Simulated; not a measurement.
# InH3: a trial structure relaxed, part 2 of 4

Where does this trial cell of InH3 go when cell and atoms are let free?

DFT PBE, scalar-relativistic, plane waves, PAW. The steps go on from the part before.

### Step 3. Rough relaxation on the coarse mesh

The input, input.yaml:

```yaml
crystal:
  lattice:
    - [5.55952788, 0.0, 0.0]
    - [-2.77976394, 4.81469238, 0.0]
    - [0.0, 0.0, 4.45168823]
  atoms:
    - { symbol: In, position: [0.33333333, 0.66666667, 0.75] }
    - { symbol: In, position: [0.66666667, 0.33333333, 0.25] }
    - { symbol: H, position: [0.17312224, 0.34624448, 0.25] }
    - { symbol: H, position: [0.65375552, 0.82687776, 0.25] }
    - { symbol: H, position: [0.17312224, 0.82687776, 0.25] }
    - { symbol: H, position: [0.82687776, 0.65375552, 0.75] }
    - { symbol: H, position: [0.34624448, 0.17312224, 0.75] }
    - { symbol: H, position: [0.82687776, 0.17312224, 0.75] }
basis:
  ecutwfc: 420
kpoints:
  mp_grid: { grid: [6, 6, 4] }
hamiltonian:
  xc: pbe
scf:
  occupations: { method: gaussian, width: 0.1 }
  lower_state_search: "off"
output:
  forces: true
  stress: true
  eigenvalues: true
relax:
  adjacent_minimum: "off"
  f_tol: 0.04
  max_steps: 70
  cell: { stress_tol: 0.4 }
```

On the command line:

```sh
dft run input.yaml --threads 1 --pin off --max-ram 2048MiB --backend cpu --events-out ev --progress --plain --runs-dir out
```

The program printed:

```text
Warning: RAYON_NUM_THREADS=1 ignored (pool sized by the plan → 1); use --threads N
Engine: dft, aarch64-unknown-linux-gnu
Pseudopotentials: kind: paw
Pseudopotential: In, paw, valence charge 13, recommended cutoff 420 eV (normal), In.paw
Pseudopotential: H, paw, valence charge 1, recommended cutoff 420 eV (normal), H.paw
Functional definition: PBE
  parameter kappa = 0.804
  parameter beta = 0.06672455060314922
  exchange = pbe_x(kappa = kappa, mu = beta*pi^2/3)
  correlation = pbe_c(beta = beta)
Crystal: 8 atoms, lattice volume = 119.160 Å³
Basis set: ecut = 420 eV, 2331 PW (Γ), exchange–correlation on 80×80×60 points (8 copies of the dense FFT grid, shifted against one another)
Bands: 24, of which v1, the nominal top of the filled ones, is band 16 counted from 1 (15 counted from 0)
Symmetry: 24 space group operations
Space group: P63/mmc (ITA 194), of the structure as read, at distance tolerance 4.9e-5 Å
k-points: 21 of 144
Non-local potential: In, projectors of the file, l = 0: 2, l = 1: 2, l = 2: 2, l = 3: 2
Non-local potential: H, projectors of the file, l = 0: 2, l = 1: 1
PAW form: soft (Blöchl's): semilocal exchange-correlation on the pseudo side does not see the compensation charge
PAW one-centre angular grid: In, 590 points (default); XC on 64 Gauss nodes
PAW one-centre angular grid: H, 110 points (default); XC on 64 Gauss nodes
Initial density: superposition of atomic densities (neutral atoms: chi_scale 0, normalization atom), corrected by the library's trained network
Initial wavefunctions: pseudopotential atomic-orbital guess
Functional: x = pbe(κ = 0.804, μ = 0.2195149727645171), c = pbe(β = 0.06672455060314922)
SCF iter   1: F=—  HF=-11281.584648 eV  |F-HF|=—  |Δ(HF+E_count)|=         —  Δρ=2.16e-3  dr2=4.63e-3  ethr=1.77e-3  ⟨swp⟩=6.6  Hψ=2436  notcnv=0  defer=16
preconditioner: auto → Kerker (q_TF=auto, 2.191 Å⁻¹)  [metal: Δε(μ)=0.044 eV  Ē_g=13.563 eV  σ=0.100 eV  W_gap=0.23  n_scr=20 (ndim 8)  ℏωp=19.2 eV  f_vac=0.001  D(μ)=4.41/eV (n_scr^D=26)]
SCF iter   2: F=—  HF=-11281.584718 eV  |F-HF|=—  |Δ(HF+E_count)|=   7.00e-5  Δρ=1.30e-3  dr2=2.10e-3  ethr=1.45e-5  ⟨swp⟩=2.0  Hψ=904  notcnv=0  defer=23
SCF iter   3: F=—  HF=-11281.585546 eV  |F-HF|=—  |Δ(HF+E_count)|=   8.28e-4  Δρ=6.23e-4  dr2=3.41e-4  ethr=6.58e-6  ⟨swp⟩=2.0  Hψ=792  notcnv=0  defer=23
SCF iter   4: F=—  HF=-11281.585433 eV  |F-HF|=—  |Δ(HF+E_count)|=   1.13e-4  Δρ=2.66e-4  dr2=7.40e-5  ethr=1.07e-6  ⟨swp⟩=2.1  Hψ=803  notcnv=0  defer=23
SCF iter   5: F=—  HF=-11281.585440 eV  |F-HF|=—  |Δ(HF+E_count)|=   6.30e-6  Δρ=1.73e-4  dr2=2.37e-5  ethr=2.31e-7  ⟨swp⟩=2.0  Hψ=802  notcnv=0  defer=23
SCF iter   6: F=—  HF=-11281.585430 eV  |F-HF|=—  |Δ(HF+E_count)|=   9.48e-6  Δρ=4.02e-5  dr2=1.86e-6  ethr=7.42e-8  ⟨swp⟩=2.0  Hψ=672  notcnv=0  defer=23
SCF iter   7: F=—  HF=-11281.585430 eV  |F-HF|=—  |Δ(HF+E_count)|=   1.66e-8  Δρ=8.74e-6  dr2=1.12e-7  ethr=5.81e-9  ⟨swp⟩=2.0  Hψ=800  notcnv=0  defer=23
SCF iter   8: F=-11281.585430 eV  HF=-11281.585430 eV  |F-HF|=1.34e-9  |Δ(HF+E_count)|=   5.07e-8  Δρ=2.70e-6  dr2=8.23e-9  ethr=3.13e-10  ⟨swp⟩=8.4  Hψ=2008  notcnv=0
SCF 1 converged in 8 iterations: F = -11281.585430 eV  dr2 = 8.23e-9
relax step   1: F+E_penalty+E_count = -11281.58543023 eV  Δ(F+E_penalty+E_count) = +0.000e0 eV  max|allowed force component| = 2.897e-1 eV/Å  Δτ_max = 0.0000 Å  P = -10.540 GPa  Ω = 119.160 Å³  (8 SCF iters, dr2 threshold 1.00e-7 eV, accepted)
Crystal: 8 atoms, lattice volume = 103.951 Å³
Basis set: ecut = 420 eV, 2025 PW (Γ), exchange–correlation on 80×80×60 points (8 copies of the dense FFT grid, shifted against one another)
Initial density: handed on by an earlier stage of this run
Initial wavefunctions: those handed on with the density
iter 1 solved again at ethr=2.00e-4 eV; its pass at ethr=3.10e-3 eV (dr2=6.41e-2 eV) is discarded
SCF iter   1: F=—  HF=-11282.681643 eV  |F-HF|=—  |Δ(HF+E_count)|=         —  Δρ=7.02e-3  dr2=6.51e-2  ethr=2.00e-4  ⟨swp⟩=1.9  Hψ=2886  notcnv=0
preconditioner: auto → Kerker (q_TF=auto, 2.242 Å⁻¹)  [metal: Δε(μ)=0.027 eV  Ē_g=14.028 eV  σ=0.100 eV  W_gap=0.15  n_scr=20 (ndim 8)  ℏωp=20.6 eV  f_vac=0.000  D(μ)=3.81/eV (n_scr^D=26)]
SCF iter   2: F=—  HF=-11282.670205 eV  |F-HF|=—  |Δ(HF+E_count)|=   1.14e-2  Δρ=4.43e-3  dr2=2.63e-2  ethr=2.00e-4  ⟨swp⟩=1.0  Hψ=504  notcnv=0
SCF iter   3: F=—  HF=-11282.662927 eV  |F-HF|=—  |Δ(HF+E_count)|=   7.28e-3  Δρ=4.44e-4  dr2=3.16e-4  ethr=8.23e-5  ⟨swp⟩=1.7  Hψ=563  notcnv=0
SCF iter   4: F=—  HF=-11282.662999 eV  |F-HF|=—  |Δ(HF+E_count)|=   7.25e-5  Δρ=1.75e-4  dr2=7.29e-5  ethr=9.87e-7  ⟨swp⟩=2.7  Hψ=833  notcnv=0
SCF iter   5: F=—  HF=-11282.663013 eV  |F-HF|=—  |Δ(HF+E_count)|=   1.41e-5  Δρ=5.62e-5  dr2=1.07e-5  ethr=2.28e-7  ⟨swp⟩=2.0  Hψ=624  notcnv=0
SCF iter   6: F=—  HF=-11282.663016 eV  |F-HF|=—  |Δ(HF+E_count)|=   3.06e-6  Δρ=2.03e-5  dr2=9.81e-7  ethr=3.36e-8  ⟨swp⟩=2.0  Hψ=630  notcnv=0
SCF iter   7: F=-11282.663017 eV  HF=-11282.663017 eV  |F-HF|=1.38e-8  |Δ(HF+E_count)|=   2.72e-7  Δρ=5.86e-6  dr2=3.75e-8  ethr=2.50e-9  ⟨swp⟩=5.0  Hψ=1967  notcnv=0
SCF 2 converged in 7 iterations: F = -11282.663017 eV  dr2 = 3.75e-8
relax step   2: F+E_penalty+E_count = -11282.66301653 eV  Δ(F+E_penalty+E_count) = -1.078e0 eV  max|allowed force component| = 2.292e-1 eV/Å  Δτ_max = 0.0404 Å  P = -10.304 GPa  Ω = 103.951 Å³  energy of the carried Pulay correction = +1.048e-2 eV  (7 SCF iters, dr2 threshold 8.00e-7 eV, accepted)
Crystal: 8 atoms, lattice volume = 91.373 Å³
Basis set: ecut = 420 eV, 1783 PW (Γ), exchange–correlation on 80×80×60 points (8 copies of the dense FFT grid, shifted against one another)
iter 1 solved again at ethr=1.99e-4 eV; its pass at ethr=3.10e-3 eV (dr2=6.36e-2 eV) is discarded
SCF iter   1: F=—  HF=-11283.491068 eV  |F-HF|=—  |Δ(HF+E_count)|=         —  Δρ=7.96e-3  dr2=6.49e-2  ethr=1.99e-4  ⟨swp⟩=2.0  Hψ=2857  notcnv=0
preconditioner: auto → Kerker (q_TF=auto, 2.291 Å⁻¹)  [metal: Δε(μ)=0.026 eV  Ē_g=14.594 eV  σ=0.100 eV  W_gap=0.14  n_scr=20 (ndim 8)  ℏωp=22.0 eV  f_vac=0.000  D(μ)=2.84/eV (n_scr^D=20)]
SCF iter   2: F=—  HF=-11283.476262 eV  |F-HF|=—  |Δ(HF+E_count)|=   1.48e-2  Δρ=3.96e-3  dr2=1.69e-2  ethr=1.99e-4  ⟨swp⟩=1.0  Hψ=504  notcnv=0
SCF iter   3: F=—  HF=-11283.471749 eV  |F-HF|=—  |Δ(HF+E_count)|=   4.51e-3  Δρ=6.29e-4  dr2=5.48e-4  ethr=5.27e-5  ⟨swp⟩=1.7  Hψ=557  notcnv=0
SCF iter   4: F=—  HF=-11283.471818 eV  |F-HF|=—  |Δ(HF+E_count)|=   6.97e-5  Δρ=2.15e-4  dr2=1.03e-4  ethr=1.71e-6  ⟨swp⟩=2.2  Hψ=666  notcnv=0
SCF iter   5: F=—  HF=-11283.471832 eV  |F-HF|=—  |Δ(HF+E_count)|=   1.35e-5  Δρ=7.88e-5  dr2=1.42e-5  ethr=3.22e-7  ⟨swp⟩=2.0  Hψ=619  notcnv=0
SCF iter   6: F=—  HF=-11283.471836 eV  |F-HF|=—  |Δ(HF+E_count)|=   4.07e-6  Δρ=2.44e-5  dr2=8.83e-7  ethr=4.44e-8  ⟨swp⟩=2.0  Hψ=631  notcnv=0
SCF iter   7: F=-11283.471836 eV  HF=-11283.471836 eV  |F-HF|=1.76e-8  |Δ(HF+E_count)|=   2.76e-7  Δρ=5.83e-6  dr2=3.00e-8  ethr=2.50e-9  ⟨swp⟩=5.0  Hψ=1990  notcnv=0
SCF 3 converged in 7 iterations: F = -11283.471836 eV  dr2 = 3.00e-8
relax step   3: F+E_penalty+E_count = -11283.47183631 eV  Δ(F+E_penalty+E_count) = -8.088e-1 eV  max|allowed force component| = 1.219e-1 eV/Å  Δτ_max = 0.0259 Å  P = -8.494 GPa  Ω = 91.373 Å³  energy of the carried Pulay correction = +2.030e-2 eV  (7 SCF iters, dr2 threshold 8.00e-7 eV, accepted)
[... from here on, the SCF cycles and remarks between the steps are left out ...]
relax step   4: F+E_penalty+E_count = -11283.93867030 eV  Δ(F+E_penalty+E_count) = -4.668e-1 eV  max|allowed force component| = 9.702e-3 eV/Å  Δτ_max = 0.0096 Å  P = -4.632 GPa  Ω = 81.795 Å³  energy of the carried Pulay correction = +2.860e-2 eV  (6 SCF iters, dr2 threshold 8.00e-7 eV, accepted)
relax step   5: F+E_penalty+E_count = -11284.09592396 eV  Δ(F+E_penalty+E_count) = -1.573e-1 eV  max|allowed force component| = 3.078e-2 eV/Å  Δτ_max = 0.0138 Å  P = -0.029 GPa  Ω = 75.693 Å³  energy of the carried Pulay correction = +3.431e-2 eV  (6 SCF iters, dr2 threshold 8.00e-7 eV, accepted)
relax step   6: F+E_penalty+E_count = -11284.15220780 eV  Δ(F+E_penalty+E_count) = -5.628e-2 eV  max|allowed force component| = 6.598e-3 eV/Å  Δτ_max = 0.0073 Å  P = +1.955 GPa  Ω = 74.517 Å³  energy of the carried Pulay correction = +3.545e-2 eV  (6 SCF iters, dr2 threshold 8.00e-7 eV, accepted)
relax step   7: F+E_penalty+E_count = -11284.22448355 eV  Δ(F+E_penalty+E_count) = -7.228e-2 eV  max|allowed force component| = 3.866e-3 eV/Å  Δτ_max = 0.0152 Å  P = +3.523 GPa  Ω = 75.301 Å³  energy of the carried Pulay correction = +3.469e-2 eV  (6 SCF iters, dr2 threshold 8.00e-7 eV, accepted)
relax step   8: F+E_penalty+E_count = -11284.53311223 eV  Δ(F+E_penalty+E_count) = -3.086e-1 eV  max|allowed force component| = 1.649e-1 eV/Å  Δτ_max = 0.0142 Å  P = +2.881 GPa  Ω = 78.940 Å³  energy of the carried Pulay correction = +3.123e-2 eV  (5 SCF iters, dr2 threshold 8.00e-7 eV, accepted)
relax step   9: F+E_penalty+E_count = -11284.91756953 eV  Δ(F+E_penalty+E_count) = -3.845e-1 eV  max|allowed force component| = 1.359e-1 eV/Å  Δτ_max = 0.0459 Å  P = +6.414 GPa  Ω = 80.405 Å³  energy of the carried Pulay correction = +2.987e-2 eV  (6 SCF iters, dr2 threshold 8.00e-7 eV, accepted)
relax step  10: F+E_penalty+E_count = -11285.23513104 eV  Δ(F+E_penalty+E_count) = -3.176e-1 eV  max|allowed force component| = 3.891e-2 eV/Å  Δτ_max = 0.0870 Å  P = +4.222 GPa  Ω = 88.252 Å³  energy of the carried Pulay correction = +2.292e-2 eV  (6 SCF iters, dr2 threshold 8.00e-7 eV, accepted)
relax step  11: F+E_penalty+E_count = -11285.42225105 eV  Δ(F+E_penalty+E_count) = -1.871e-1 eV  max|allowed force component| = 8.230e-2 eV/Å  Δτ_max = 0.0718 Å  P = +3.264 GPa  Ω = 96.275 Å³  energy of the carried Pulay correction = +1.633e-2 eV  (6 SCF iters, dr2 threshold 8.00e-7 eV, accepted)
relax step  12: F+E_penalty+E_count = -11285.47417285 eV  Δ(F+E_penalty+E_count) = -5.192e-2 eV  max|allowed force component| = 2.587e-1 eV/Å  Δτ_max = 0.0065 Å  P = -0.495 GPa  Ω = 104.360 Å³  energy of the carried Pulay correction = +1.018e-2 eV  (5 SCF iters, dr2 threshold 8.00e-7 eV, accepted)
relax step  13: F+E_penalty+E_count = -11285.51787286 eV  Δ(F+E_penalty+E_count) = -4.370e-2 eV  max|allowed force component| = 3.918e-2 eV/Å  Δτ_max = 0.0755 Å  P = -0.148 GPa  Ω = 110.070 Å³  energy of the carried Pulay correction = +6.095e-3 eV  (6 SCF iters, dr2 threshold 8.00e-7 eV, accepted)
relax step  14: F+E_penalty+E_count = -11285.52115050 eV  Δ(F+E_penalty+E_count) = -3.278e-3 eV  max|allowed force component| = 6.096e-4 eV/Å  Δτ_max = 0.0131 Å  P = +0.055 GPa  Ω = 108.627 Å³  energy of the carried Pulay correction = +7.108e-3 eV  (5 SCF iters, dr2 threshold 5.23e-7 eV, accepted)
relax step  15: F+E_penalty+E_count = -11285.60226911 eV  Δ(F+E_penalty+E_count) = -8.112e-2 eV  max|allowed force component| = 5.870e-3 eV/Å  Δτ_max = 0.0000 Å  P = +0.921 GPa  Ω = 108.627 Å³  stress off target by 1.33e0 GPa  SCF on the basis re-selected at this cell (its energy is not comparable with the rows above)  (6 SCF iters)
relax step  16: F+E_penalty+E_count = -11285.63763825 eV  Δ(F+E_penalty+E_count) = -3.537e-2 eV  max|allowed force component| = 1.314e-2 eV/Å  Δτ_max = 0.0305 Å  P = +0.488 GPa  Ω = 114.911 Å³  energy of the carried Pulay correction = -5.355e-3 eV  (5 SCF iters, dr2 threshold 8.00e-7 eV, accepted)
relax step  17: F+E_penalty+E_count = -11285.66011304 eV  Δ(F+E_penalty+E_count) = -2.247e-2 eV  max|allowed force component| = 1.752e-2 eV/Å  Δτ_max = 0.0497 Å  P = +0.270 GPa  Ω = 124.735 Å³  energy of the carried Pulay correction = -1.314e-2 eV  (6 SCF iters, dr2 threshold 8.00e-7 eV, accepted)
relax step  18: F+E_penalty+E_count = -11285.66173111 eV  Δ(F+E_penalty+E_count) = -1.618e-3 eV  max|allowed force component| = 4.654e-3 eV/Å  Δτ_max = 0.0214 Å  P = +0.063 GPa  Ω = 130.180 Å³  energy of the carried Pulay correction = -1.717e-2 eV  (7 SCF iters, accepted)
Basis set: ecut = 420 eV, 2505 PW (Γ), exchange–correlation on 100×100×40 points (8 copies of the dense FFT grid, shifted against one another)
iter 1 solved again at ethr=2.89e-7 eV; its pass at ethr=3.10e-3 eV (dr2=9.24e-5 eV) is discarded
SCF iter   1: F=—  HF=-11285.681934 eV  |F-HF|=—  |Δ(HF+E_count)|=         —  Δρ=6.92e-4  dr2=5.79e-5  ethr=2.89e-7  ⟨swp⟩=3.0  Hψ=3904  notcnv=0
preconditioner: auto → LDOS  [metal: Δε(μ)=0.029 eV  Ē_g=15.350 eV  σ=0.100 eV  W_gap=0.16  n_scr=18 (ndim 8)  ℏωp=18.4 eV  f_vac=0.189  D(μ)=6.60/eV (n_scr^D=74)  β→1.0]
SCF iter   2: F=—  HF=-11285.687812 eV  |F-HF|=—  |Δ(HF+E_count)|=   5.88e-3  Δρ=6.58e-5  dr2=5.08e-6  ethr=1.81e-7  ⟨swp⟩=3.6  Hψ=1094  notcnv=0
SCF iter   3: F=—  HF=-11285.687806 eV  |F-HF|=—  |Δ(HF+E_count)|=   5.59e-6  Δρ=3.62e-5  dr2=1.48e-6  ethr=1.59e-8  ⟨swp⟩=2.7  Hψ=865  notcnv=0
SCF iter   4: F=—  HF=-11285.687806 eV  |F-HF|=—  |Δ(HF+E_count)|=   3.00e-7  Δρ=1.95e-5  dr2=3.51e-7  ethr=4.64e-9  ⟨swp⟩=2.1  Hψ=730  notcnv=0
SCF iter   5: F=—  HF=-11285.687806 eV  |F-HF|=—  |Δ(HF+E_count)|=   1.89e-8  Δρ=7.98e-6  dr2=7.26e-8  ethr=1.10e-9  ⟨swp⟩=2.6  Hψ=841  notcnv=0
SCF iter   6: F=-11285.687806 eV  HF=-11285.687806 eV  |F-HF|=1.83e-9  |Δ(HF+E_count)|=   9.96e-9  Δρ=1.20e-6  dr2=3.96e-9  ethr=1.60e-11  ⟨swp⟩=3.9  Hψ=2127  notcnv=0
SCF 19 converged in 6 iterations: F = -11285.687806 eV  dr2 = 3.96e-9
relax step  19: F+E_penalty+E_count = -11285.68780596 eV  Δ(F+E_penalty+E_count) = -2.607e-2 eV  max|allowed force component| = 1.937e-3 eV/Å  Δτ_max = 0.0000 Å  P = +0.180 GPa  Ω = 130.180 Å³  stress off target by 2.50e-1 GPa  SCF on the basis re-selected at this cell (its energy is not comparable with the rows above)  (6 SCF iters)
basis re-selected at this cell: Δ(F+E_penalty+E_count) = -2.607e-2 eV, ΔP = +0.117 GPa vs the last step (what re-selecting the basis moved, of the pressure what is left beyond the Pulay correction that the steps carried, after the strain that the cell walked since its last selection, with what the two solves' SCF thresholds leave and, on support functions, any second-order correction that the steps lacked; it is no measure of the basis error at this ecutwfc). The dense FFT grid was sized anew with the basis: this SCF ran on 50×50×20 points, the steps before it on 45×45×20, so part of this shift can come from that change (see relax.cell in the input reference). This SCF's stress stands 2.50e-1 GPa from its target on what of the cell is left free (relax.cell.stress_tol is 4.00e-1 GPa) and its largest allowed force component is 1.94e-3 eV/Å (relax.f_tol is 4.00e-2 eV/Å): within both
SCF converged after 6 iterations
Free energy (F): -11285.687806 eV
Harris-Foulkes:  -11285.687806 eV  (|F-HF|=1.83e-9)
Internal energy: -11285.654798 eV  (E = F + TS)
E sigma→0 (E₀):  -11285.671302 eV
Entropy (-TS):   -0.033008 eV (-4.126 meV/atom)
Fermi energy:    1.294654 eV
--- Per-component energies (eV) ---
  E_band       = -274.757504
  E_kinetic    = 560.600741
  E_local      = -3883.126759  (includes V_loc(G=0)·N_el)
  E_nonlocal   = 743.278562
  E_hartree    = 1589.356026
  E_xc         = -480.133435
  E_vxc        = -262.566921  (∫ρ·V_xc dr)
  E_paw        = -8313.671460  (= ΣΔE_a)
  E_vpaw       = -611.653086  (= ΣTr[D̂ρ^β])
  E_aug_tail   = -0.006400  (compensation charges beyond the density's cutoff)
  E_ewald      = -1501.952073
  E_smearing   = -0.033008  (= −TS)
  E_closure    = 0.000000  (closes the sum)
  Σ components = -11285.687806   (vs F -11285.687806, Δ=0.00e0)
--- Forces (eV/Å), atoms counted from 1 ---
  atom   1  In    -0.00000000    -0.00000000    -0.00000000
  atom   2  In     0.00000000     0.00000000     0.00000000
  atom   3  H      0.00000000    -0.00193729    -0.00000000
  atom   4  H      0.00167774     0.00096864    -0.00000000
  atom   5  H     -0.00167774     0.00096864     0.00000000
  atom   6  H      0.00000000     0.00193729     0.00000000
  atom   7  H     -0.00167774    -0.00096864     0.00000000
  atom   8  H      0.00167774    -0.00096864    -0.00000000
  max |Σ_I F_I| component: 4.77e-18 eV/Å
--- Stress (GPa, compression-positive) ---
        0.249579       0.000000      -0.000000
        0.000000       0.249579      -0.000000
       -0.000000      -0.000000       0.040671
  P = ⅓ Tr σ = 0.1799 GPa (1.799 kbar)
--- Band table (eV; the first three rows and the last of 21) ---
  k-point 0: bands = ["-13.0533", "-13.0482", "-12.4159", "-12.4159", "-12.4126", "-12.4126", "-12.2390", "-12.2390", "-12.2349", "-12.2349", "-6.9798", "-5.9605", "-2.0037", "-2.0037", "-1.7516", "-1.7516", "4.6929", "6.6320", "6.6320", "8.1877", "8.1877", "8.3355", "10.6848", "10.9488"]
  k-point 1: bands = ["-12.5407", "-12.5353", "-12.5288", "-12.5288", "-12.5204", "-12.5204", "-12.3704", "-12.3704", "-12.3589", "-12.3589", "-5.9769", "-5.0153", "-0.7401", "-0.7401", "-0.5990", "-0.5990", "4.2486", "5.0281", "6.1605", "6.5920", "6.5920", "9.0726", "9.0726", "9.9277"]
  k-point 2: bands = ["-12.7740", "-12.7740", "-12.7740", "-12.7740", "-12.3306", "-12.3306", "-12.3306", "-12.3306", "-12.0173", "-12.0173", "-3.4587", "-3.4587", "0.4089", "0.4089", "1.2763", "1.2763", "1.2763", "1.2763", "5.4397", "5.4397", "5.4397", "5.4397", "8.5264", "8.5264"]
  k-point 20: bands = ["-12.7738", "-12.7738", "-12.7738", "-12.7738", "-12.3309", "-12.3309", "-12.3308", "-12.3308", "-12.0170", "-12.0170", "-3.4247", "-3.4247", "0.1739", "0.1739", "1.1526", "1.1526", "1.4528", "1.4528", "5.6897", "5.6897", "5.8726", "5.8726", "9.4775", "9.4775"]
--- Relaxed structure (17 steps of the walk, 17 accepted, 2 SCFs on fresh bases) ---
  F+E_penalty+E_count = -11285.68780596 eV   max|allowed force component| = 1.937e-3 eV/Å   (the final SCF, on the basis selected at the relaxed cell)
  cell:  # Å, volume = 130.1797 Å³
    - [7.218888250399705, 2.3209371981007864e-33, 0.0]
    - [-3.6094441251998526, 6.2517406119271435, 0.0]
    - [0.0, 0.0, 2.884510057734892]
  atoms:
    - { symbol: In, position: [0.33333333333333337, 0.6666666666666666, 0.75] }
    - { symbol: In, position: [0.6666666666666665, 0.33333333333333337, 0.25] }
    - { symbol: H, position: [0.21949281636094306, 0.4389856327218861, 0.25] }
    - { symbol: H, position: [0.5610143672781142, 0.7805071836390571, 0.25] }
    - { symbol: H, position: [0.21949281636094312, 0.7805071836390571, 0.25] }
    - { symbol: H, position: [0.7805071836390569, 0.5610143672781139, 0.75] }
    - { symbol: H, position: [0.4389856327218859, 0.21949281636094298, 0.75] }
    - { symbol: H, position: [0.7805071836390567, 0.21949281636094306, 0.75] }
```

Wall time 58 s (1 thread of Arm Neoverse V2, shared host); peak memory 0.38 GiB.

The steps of the relaxation:

| step | E - E(step 1) (eV/cell) | largest force component (eV/Å) | pressure (GPa) | volume (Å³) |
| --- | --- | --- | --- | --- |
| 1 | 0.0000 | 0.2897 | -10.54 | 119.16 |
| 2 | -1.0776 | 0.2292 | -10.30 | 103.95 |
| 3 | -1.8864 | 0.1219 | -8.49 | 91.37 |
| 4 | -2.3532 | 0.0097 | -4.63 | 81.80 |
| 5 | -2.5105 | 0.0308 | -0.03 | 75.69 |
| 6 | -2.5668 | 0.0066 | 1.96 | 74.52 |
| 7 | -2.6391 | 0.0039 | 3.52 | 75.30 |
| 8 | -2.9477 | 0.1649 | 2.88 | 78.94 |
| 9 | -3.3321 | 0.1359 | 6.41 | 80.41 |
| 10 | -3.6497 | 0.0389 | 4.22 | 88.25 |
| 11 | -3.8368 | 0.0823 | 3.26 | 96.27 |
| 12 | -3.8887 | 0.2587 | -0.49 | 104.36 |
| 13 | -3.9324 | 0.0392 | -0.15 | 110.07 |
| 14 | -3.9357 | 0.0006 | 0.06 | 108.63 |
| 15 | -4.0168 | 0.0059 | 0.92 | 108.63 |
| 16 | -4.0522 | 0.0131 | 0.49 | 114.91 |
| 17 | -4.0747 | 0.0175 | 0.27 | 124.74 |
| 18 | -4.0763 | 0.0047 | 0.06 | 130.18 |
| 19 | -4.1024 | 0.0019 | 0.18 | 130.18 |

Step 1 is the start. Steps 15, 19 each repeat the geometry before them on a plane-wave basis chosen anew, so the energy can jump there without any move.

|  | before | after | change |
| --- | --- | --- | --- |
| a (Å) | 5.560 | 7.219 | +29.8 % |
| b (Å) | 5.560 | 7.219 | +29.8 % |
| c (Å) | 4.452 | 2.885 | -35.2 % |
| volume (Å³/atom) | 14.90 | 16.27 | +9.2 % |
| shortest distance (Å) | 2.672 | 2.026 | -24.2 % |
| space group (0.01 Å) | P6_3/mmc | P6_3/mmc | same |

The end holds layers, chains or molecules that no bond joins, and this functional has no dispersion term, so the space between them comes out too large.

The run keeps the 24 symmetry operations of the start, so it could not have lowered the symmetry.

(Continued in part 3 of 4.)
